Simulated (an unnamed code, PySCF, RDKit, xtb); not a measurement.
# Solving C2H11B2N, step by step

Only the formula C2H11B2N is given. Aim: find the structure of lowest free energy at 298.15 K, then its properties.

Plan: many cheap relaxations first (GFN2-xTB), then density-functional screening, relaxation at B3LYP/6-31G*, vibrations and a final energy. The numbers are computed, not measured.

11 further runs of the same task are left out: 11 set aside as unsound or not needed.

**1. Possible bonding patterns**

All bonding patterns within simple valence rules are listed by program: one Lewis structure each, at most two rings and one unusual centre or charged pair. O–O, O–halogen and N–halogen bonds and N–N–N chains are not drawn. That gives 28 candidates.

c019 [BH3-][NH2+]B(C)C; c050 CB[NH2+][BH2-]C; c095 BC[N@H+]([BH3-])C; c148 [BH3-][NH2+]BCC; c186 B[BH2-][NH+](C)C; c239 B[N@H+]([BH3-])CC; c351 [BH3-][NH2+]CBC; c381 BC[NH2+][BH2-]C; c395 CB[B@H-](C)[NH3+]; c408 B[B@H-](C)[NH2+]C; c451 BCC[BH2-][NH3+]; c477 B[BH2-][NH2+]CC; c503 CB(C)[BH2-][NH3+]; c527 CCB[BH2-][NH3+]; c534 BCC[NH2+][BH3-]; c549 B[N+]([BH3-])(C)C; c552 BC[BH2-][NH2+]C; c586 B[NH2+][BH-](C)C; c616 B[C@H](C)[BH2-][NH3+]; c673 CBC[BH2-][NH3+]; c677 BC[B@H-](C)[NH3+]; c696 [BH3-][N@H+](C)BC; c739 B[N@H+](C)[BH2-]C; c766 B[B-](C)(C)[NH3+]; c822 CB[BH2-][NH2+]C; c834 B[NH2+][BH2-]CC; c874 B[B@H-]([NH3+])CC; c942 B[C@H](C)[NH2+][BH3-].

Candidates are built by distance geometry, with a force field where one applies, in up to four conformers (letters a to d).

**2. First filter: tight binding**

All 79 starts are relaxed the same way. One of them, c677b (enumerated, embedded by distance geometry and UFF), in full:

start.xyz

```xyz
16
c677b
C      0.388891     0.446294    -0.878062
C     -0.858742     2.414042    -2.169095
B      0.594043    -1.160408    -0.749620
B     -0.952388     0.867624    -1.723990
N     -2.219762     0.618263    -0.911316
H      1.470503    -1.540632    -0.179495
H     -0.200321    -1.882152    -1.283508
H      1.231488     0.845517    -1.348036
H      0.258389     0.868746     0.163251
H     -0.986402     0.194620    -2.746393
H     -0.018628     2.587890    -2.780556
H     -1.828833     2.695487    -2.741606
H     -0.784620     3.027985    -1.228330
H     -2.284943    -0.422241    -0.669655
H     -2.183993     1.148864    -0.019565
H     -3.047118     0.858973    -1.403738
```

On the command line:

```console
xtb start.xyz --gfn 2 --opt
```

Log (excerpt; [...] marks lines left out):

```text
* xtb version 6.7.1
[...]
          :  # basis functions                  31          :
[...]
          :  # electrons                        30          :
[...]
          :  Hamiltonian                  GFN2-xTB          :
[...]
          :  net charge                          0          :
          :  unpaired electrons                  0          :
[...]
   *** convergence criteria satisfied after 11 iterations ***
[...]
   *** GEOMETRY OPTIMIZATION CONVERGED AFTER 30 ITERATIONS ***
[...]
   *** convergence criteria satisfied after 3 iterations ***
[...]
         ::                     SUMMARY                     ::
         :::::::::::::::::::::::::::::::::::::::::::::::::::::
         :: total energy             -15.253597624999 Eh    ::
         :: gradient norm              0.000426971662 Eh/a0 ::
         :: HOMO-LUMO gap              4.021277893390 eV    ::
         ::.................................................::
         :: SCC energy               -15.458683245460 Eh    ::
         :: -> isotropic ES            0.067207775220 Eh    ::
         :: -> anisotropic ES          0.011594775967 Eh    ::
         :: -> anisotropic XC          0.006288182818 Eh    ::
         :: -> dispersion             -0.008870429502 Eh    ::
         :: repulsion energy           0.205085620462 Eh    ::
         :: add. restraining           0.000000000000 Eh    ::
         :: total charge               0.000000000000 e     ::
         :::::::::::::::::::::::::::::::::::::::::::::::::::::
[...]
        15        2.0000           -0.3538787              -9.6295 (HOMO)
        16                         -0.2060994              -5.6083 (LUMO)
[...]
          | TOTAL ENERGY              -15.253597624999 Eh   |
          | GRADIENT NORM               0.000426971662 Eh/α |
          | HOMO-LUMO GAP               4.021277893390 eV   |
           -------------------------------------------------
[...]
```

**3. The minima found**

79 of the 79 relaxations converged; 21 ended on a minimum already found. 58 distinct structures remain, the lowest 22 here:

| label | start | SMILES after | spin | energy (kcal/mol) | note |
| --- | --- | --- | --- | --- | --- |
| c239a | drawn | [CH3][CH2][NH]1[BH2]2[H][BH2]21 ‡ | singlet | 0.0 | H-bridged |
| c549a | drawn | [CH3][N]1([CH3])[BH2]2[H][BH2]21 ‡ | singlet | 0.7 | H-bridged |
| c239c | drawn | [CH3][CH2][NH]1[BH2]2[H][BH2]21 ‡ | singlet | 3.3 | H-bridged |
| c739c | drawn | [CH3][NH]1[BH2]2[H][BH]21[CH3] ‡ | singlet | 7.2 | H-bridged |
| c834b | drawn | [CH3][CH2][BH]12[H][BH2]1[NH2]2 ‡ | singlet | 9.2 | H-bridged |
| c834a | drawn | [CH3][CH2][BH]12[H][BH2]1[NH2]2 ‡ | singlet | 9.4 | H-bridged |
| c586b | drawn | [CH3][B]12([CH3])[H][BH2]1[NH2]2 ‡ | singlet | 11.9 | H-bridged |
| c050c | drawn | [CH3][BH]12[H][BH]1([CH3])[NH2]2 ‡ | singlet | 12.1 | H-bridged |
| c148a | drawn | [BH3-][NH2+]BCC | singlet | 15.6 |  |
| c019b | drawn | [BH3-][NH2+]B(C)C | singlet | 15.7 |  |
| c050b | drawn | CB[NH2+][BH2-]C | singlet | 18.3 |  |
| c095b | drawn | [CH3][NH]1[BH2][H][BH2][CH2]1 ‡ | singlet | 22.5 | H-bridged |
| c942a | drawn | [CH3][CH]1[BH2][H][BH2][NH2]1 ‡ | singlet | 23.2 | H-bridged |
| c095c | drawn | [CH3][NH]1[BH2][H][BH2][CH2]1 ‡ | singlet | 24.1 | H-bridged |
| c942c | drawn | [CH3][CH]1[BH2][H][BH2][NH2]1 ‡ | singlet | 24.2 | H-bridged |
| c381c | drawn | [CH3][BH]1[H][BH2][CH2][NH2]1 ‡ | singlet | 30.3 | H-bridged |
| c351c | drawn | [CH3][BH]1[H][BH2][NH2][CH2]1 ‡ | singlet | 30.5 | bonds changed |
| c351b | drawn | [CH3][BH]1[H][BH2][NH2][CH2]1 ‡ | singlet | 30.6 | bonds changed |
| c095a | drawn | BC[N@H+]([BH3-])C | singlet | 32.8 |  |
| c534b | drawn | BCC[NH2+][BH3-] | singlet | 34.7 |  |
| c534a | drawn | BCC[NH2+][BH3-] | singlet | 35.1 |  |
| c534c | drawn | BCC[NH2+][BH3-] | singlet | 35.3 |  |

‡ marks the bonded skeleton alone, with all bonds drawn single: no Lewis structure was assigned that passes a check against the bond lengths.

**4. Screening with a density functional**

A choice of the minima (the low ones first, few conformers of a pattern, up to a cap) and the lowest that fell apart get a single point at r2SCAN-D4/def2-SVP on the tight-binding geometry, and one at HF/STO-3G for comparison. The lowest singlets are also tried as triplets at the same geometry (label ending in t). The first, c239a:

input.yaml

```yaml
crystal:
  periodic: [false, false, false]
  atoms:
    - symbol: C
      position_ang: [1.243077, 0.648935, 0.858879]
    - symbol: C
      position_ang: [0.432265, -0.168800, 1.856639]
    - symbol: B
      position_ang: [1.422587, 1.162461, -1.695307]
    - symbol: B
      position_ang: [-0.401829, 0.817005, -1.162211]
    - symbol: "N"
      position_ang: [0.907044, 0.298312, -0.515407]
    - symbol: H
      position_ang: [1.927224, 0.529647, -2.553384]
    - symbol: H
      position_ang: [1.970284, 2.145133, -1.343408]
    - symbol: H
      position_ang: [1.055785, -0.694750, -0.643856]
    - symbol: H
      position_ang: [0.211158, 1.522018, -2.124889]
    - symbol: H
      position_ang: [-1.032005, -0.026414, -1.694348]
    - symbol: H
      position_ang: [-0.980409, 1.593880, -0.490841]
    - symbol: H
      position_ang: [1.035388, 1.711485, 0.994439]
    - symbol: H
      position_ang: [2.314804, 0.487422, 1.026403]
    - symbol: H
      position_ang: [-0.630273, -0.024207, 1.677053]
    - symbol: H
      position_ang: [0.660624, 0.139817, 2.873415]
    - symbol: H
      position_ang: [0.658050, -1.229635, 1.760882]
basis:
  gaussian:
    orbitals: def2-SVP
hamiltonian:
  xc: r2scan
  dispersion: d4
scf:
  lower_state_search: off
```

On the command line:

```console
dft run input.yaml --threads 2 --pin off --max-ram 4350MiB --events-out events.jsonl --progress --plain --runs-dir runs
```

Log (excerpt; [...] marks lines left out):

```text
Warning: RAYON_NUM_THREADS=2 ignored (pool sized by the plan → 2); use --threads N
Functional definition: r2SCAN
  name "r2SCAN"
[...]
1434 factors; their error is unknown
[...]
mean field -5089.90873895 eV, -187.0506960923 hartree, gradient 1.9e-6 eV, S^2 0.000000; 0 other end points of the search recorded, 0 dependent functions left out
reference -5089.90875039 eV, -187.0506965129 hartree; 20, 20 occupied and 105, 105 virtual orbitals, 1434 factors
Total energy: -5089.98638634 eV, -187.0535495812 hartree
Checks for a lower state left out: stability, starts, cluster_reference, orbital_swaps, neighbouring_geometries, increment
```

Wall time 2.5 s (2 threads of Arm Neoverse V1, shared host).

Relative energies in kcal/mol, each column from its lowest structure that stays in one piece:

| label | SMILES | spin | GFN2-xTB | HF/STO-3G | r2SCAN-D4/def2-SVP |
| --- | --- | --- | --- | --- | --- |
| c586b | [CH3][B]12([CH3])[H][BH2]1[NH2]2 ‡ | singlet | 11.9 | 0.0 | 0.0 |
| c050c | [CH3][BH]12[H][BH]1([CH3])[NH2]2 ‡ | singlet | 12.1 | 0.4 | 0.7 |
| c834b | [CH3][CH2][BH]12[H][BH2]1[NH2]2 ‡ | singlet | 9.2 | 8.0 | 11.2 |
| c834a | [CH3][CH2][BH]12[H][BH2]1[NH2]2 ‡ | singlet | 9.4 | 8.0 | 11.2 |
| c019b | [BH3-][NH2+]B(C)C | singlet | 15.7 | 7.3 | 14.3 |
| c739c | [CH3][NH]1[BH2]2[H][BH]21[CH3] ‡ | singlet | 7.2 | 8.9 | 14.5 |
| c239a | [CH3][CH2][NH]1[BH2]2[H][BH2]21 ‡ | singlet | 0.0 | 13.0 | 20.7 |
| c050b | CB[NH2+][BH2-]C | singlet | 18.3 | 12.5 | 20.8 |
| c239c | [CH3][CH2][NH]1[BH2]2[H][BH2]21 ‡ | singlet | 3.3 | 15.9 | 23.4 |
| c549a | [CH3][N]1([CH3])[BH2]2[H][BH2]21 ‡ | singlet | 0.7 | 19.0 | 28.4 |
| c148a | [BH3-][NH2+]BCC | singlet | 15.6 | 20.1 | 29.4 |
| c942a | [CH3][CH]1[BH2][H][BH2][NH2]1 ‡ | singlet | 23.2 | 38.8 | 46.0 |
| c942c | [CH3][CH]1[BH2][H][BH2][NH2]1 ‡ | singlet | 24.2 | 39.9 | 47.6 |
| c095b | [CH3][NH]1[BH2][H][BH2][CH2]1 ‡ | singlet | 22.5 | 41.9 | 51.3 |
| c095c | [CH3][NH]1[BH2][H][BH2][CH2]1 ‡ | singlet | 24.1 | 43.4 | 53.4 |
| c586bt | [CH3][B]12([CH3])[H][BH2]1[NH2]2 ‡ | triplet | – | – | 181.5 |
| c050ct | [CH3][BH]12[H][BH]1([CH3])[NH2]2 ‡ | triplet | – | – | 185.9 |
| c834bt | [CH3][CH2][BH]12[H][BH2]1[NH2]2 ‡ | triplet | – | – | 190.4 |

‡ marks the bonded skeleton alone, with all bonds drawn single: no Lewis structure was assigned that passes a check against the bond lengths.

**5. Third filter: density-functional geometries**

6 candidates are relaxed at B3LYP/6-31G* (chosen among the lowest in one piece). The first, c586b:

input.yaml

```yaml
crystal:
  periodic: [false, false, false]
  atoms:
    - {symbol: C, position_ang: [-0.229848, 0.609522, -0.114461]}
    - {symbol: C, position_ang: [-0.779163, 0.094630, -2.773226]}
    - {symbol: B, position_ang: [0.139512, -2.321507, -1.056438]}
    - {symbol: B, position_ang: [-0.209633, -0.413078, -1.356633]}
    - {symbol: N, position_ang: [1.125571, -1.186824, -1.481534]}
    - {symbol: H, position_ang: [0.351143, -2.729611, 0.029069]}
    - {symbol: H, position_ang: [-0.047332, -3.110878, -1.911640]}
    - {symbol: H, position_ang: [1.852801, -0.953948, -0.819208]}
    - {symbol: H, position_ang: [1.522378, -1.265030, -2.407775]}
    - {symbol: H, position_ang: [-0.920396, -1.542381, -0.991750]}
    - {symbol: H, position_ang: [-1.227422, 0.993589, 0.086726]}
    - {symbol: H, position_ang: [0.401732, 1.476011, -0.310274]}
    - {symbol: H, position_ang: [0.127434, 0.152128, 0.806429]}
    - {symbol: H, position_ang: [-0.209143, 0.946812, -3.142282]}
    - {symbol: H, position_ang: [-0.736798, -0.677643, -3.539458]}
    - {symbol: H, position_ang: [-1.814553, 0.420762, -2.707146]}
basis:
  gaussian: {orbitals: 6-31G_st_-spherical.json}
hamiltonian: {xc: {name: B3LYP}}
scf: {lower_state_search: off}
relax: {f_tol: 0.003}
```

The basis set 6-31G* is read from a file made from the Basis Set Exchange's data (not shown).

On the command line:

```console
dft run input.yaml --threads 2 --pin off --max-ram 4350MiB --events-out events.jsonl --progress --plain --runs-dir runs
```

Log (excerpt; [...] marks lines left out):

```text
Warning: RAYON_NUM_THREADS=2 ignored (pool sized by the plan → 2); use --threads N
[...]
Functional definition: B3LYP
  name "B3LYP"
[...]
1196 factors; integrals over basis functions are off by at most 4.8e-4 eV
[...]
mean field -5097.95039141 eV, -187.3462213695 hartree, gradient 8.9e-6 eV, S^2 0.000000; 0 other end points of the search recorded, 0 dependent functions left out
[...]
Atom 12 at     0.186264     0.149766     0.812148 Å, force     0.000096     0.000215    -0.000055 eV/Å
Atom 13 at    -0.242992     0.964632    -3.156884 Å, force     0.000113     0.000118     0.000171 eV/Å
Atom 14 at    -0.709642    -0.696267    -3.557064 Å, force     0.000027     0.000191     0.000002 eV/Å
Atom 15 at    -1.829576     0.359437    -2.692948 Å, force    -0.000162     0.000031    -0.000107 eV/Å
Dipole moment:     0.507927     0.190673    -0.141173 e Å
Checks for a lower state left out: stability, starts, cluster_reference, orbital_swaps, neighbouring_geometries, increment
```

It took 17 s on 2 threads of Arm Neoverse V1, shared host.

Energy change by step (eV): 0.0000, -0.0588, -0.0663, -0.0676, -0.0678, -0.0679, -0.0679.

After the run. Bond lengths: C1–B4 1.600 Å, C2–B4 1.600 Å, B3–N5 1.572 Å, B4–N5 1.570 Å, B3–H6 1.197 Å, B3–H7 1.197 Å, N5–H8 1.015 Å, N5–H9 1.015 Å, B3–H10 1.315 Å, C1–H11 1.097 Å, C1–H12 1.100 Å, C1–H13 1.098 Å, C2–H14 1.100 Å, C2–H15 1.098 Å, C2–H16 1.097 Å. Some angles: C1–B4–C2 120.7°, C1–B4–N5 114.0°, C2–B4–N5 114.0°, B3–N5–B4 77.2°, B4–C1–H11 111.7°, B4–C1–H12 110.3°, B4–C1–H13 113.6°, B4–C2–H14 110.3°, B4–C2–H15 113.6°, B4–C2–H16 111.7°. H10 bridges B3 and B4 (1.315 and 1.393 Å).

**6. Ranking at B3LYP/6-31G***

| label | spin | r2SCAN-D4/def2-SVP (kcal/mol) | B3LYP/6-31G*, relaxed (kcal/mol) | time | note |
| --- | --- | --- | --- | --- | --- |
| c019b | singlet | 14.3 | 0.0 | 57 s | same minimum as c586b |
| c586b | singlet | 0.0 | 0.0 | 17 s | H-bridged |
| c050c | singlet | 0.7 | 0.2 | 19 s | H-bridged |
| c834a | singlet | 11.2 | 8.4 | 23 s | H-bridged |
| c834b | singlet | 11.2 | 8.6 | 21 s | H-bridged |
| c739c | singlet | 14.5 | 10.1 | 19 s | H-bridged |

c019b: Bond lengths: C1–B4 1.600 Å, C2–B4 1.600 Å, B3–N5 1.573 Å, B4–N5 1.570 Å, B3–H6 1.314 Å, B3–H7 1.197 Å, B3–H8 1.197 Å, N5–H9 1.015 Å, N5–H10 1.015 Å, C1–H11 1.100 Å, C1–H12 1.097 Å, C1–H13 1.098 Å, C2–H14 1.097 Å, C2–H15 1.100 Å, C2–H16 1.098 Å. Some angles: C1–B4–C2 120.7°, C1–B4–N5 114.0°, C2–B4–N5 114.0°, B3–N5–B4 77.2°, B4–C1–H11 110.3°, B4–C1–H12 111.7°, B4–C1–H13 113.6°, B4–C2–H14 111.7°, B4–C2–H15 110.3°, B4–C2–H16 113.6°. H6 bridges B3 and B4 (1.314 and 1.393 Å).

c586b: Bond lengths: C1–B4 1.600 Å, C2–B4 1.600 Å, B3–N5 1.572 Å, B4–N5 1.570 Å, B3–H6 1.197 Å, B3–H7 1.197 Å, N5–H8 1.015 Å, N5–H9 1.015 Å, B3–H10 1.315 Å, C1–H11 1.097 Å, C1–H12 1.100 Å, C1–H13 1.098 Å, C2–H14 1.100 Å, C2–H15 1.098 Å, C2–H16 1.097 Å. Some angles: C1–B4–C2 120.7°, C1–B4–N5 114.0°, C2–B4–N5 114.0°, B3–N5–B4 77.2°, B4–C1–H11 111.7°, B4–C1–H12 110.3°, B4–C1–H13 113.6°, B4–C2–H14 110.3°, B4–C2–H15 113.6°, B4–C2–H16 111.7°. H10 bridges B3 and B4 (1.315 and 1.393 Å).

c050c: Bond lengths: C1–B3 1.596 Å, C2–B4 1.596 Å, B3–N5 1.572 Å, B4–N5 1.572 Å, C1–H6 1.099 Å, C1–H7 1.097 Å, C1–H8 1.099 Å, B3–H9 1.200 Å, N5–H10 1.014 Å, N5–H11 1.016 Å, B4–H12 1.200 Å, B4–H13 1.351 Å, C2–H14 1.099 Å, C2–H15 1.099 Å, C2–H16 1.097 Å. Some angles: C1–B3–N5 115.9°, C2–B4–N5 115.9°, B3–N5–B4 77.2°, C1–B3–H9 119.9°, N5–B3–H9 111.7°, B3–C1–H6 113.9°, B3–C1–H7 111.5°, B3–C1–H8 110.3°, C2–B4–H12 119.9°, C2–B4–H13 107.8°. H13 bridges B4 and B3 (1.351 and 1.351 Å).

c834a: Bond lengths: C1–C2 1.538 Å, C1–B4 1.597 Å, B3–N5 1.568 Å, B4–N5 1.564 Å, B3–H6 1.196 Å, B3–H7 1.197 Å, N5–H8 1.015 Å, N5–H9 1.014 Å, B4–H10 1.200 Å, B3–H11 1.328 Å, C1–H12 1.102 Å, C1–H13 1.102 Å, C2–H14 1.097 Å, C2–H15 1.097 Å, C2–H16 1.097 Å. Some angles: C2–C1–B4 114.1°, C1–B4–N5 115.8°, B3–N5–B4 76.6°, C1–C2–H14 112.1°, C1–C2–H15 111.2°, C1–C2–H16 111.1°, C2–C1–H12 108.9°, C2–C1–H13 109.1°, B4–C1–H12 108.0°, B4–C1–H13 110.8°. H11 bridges B3 and B4 (1.328 and 1.369 Å).

(Part 1 of 3 ends here.)
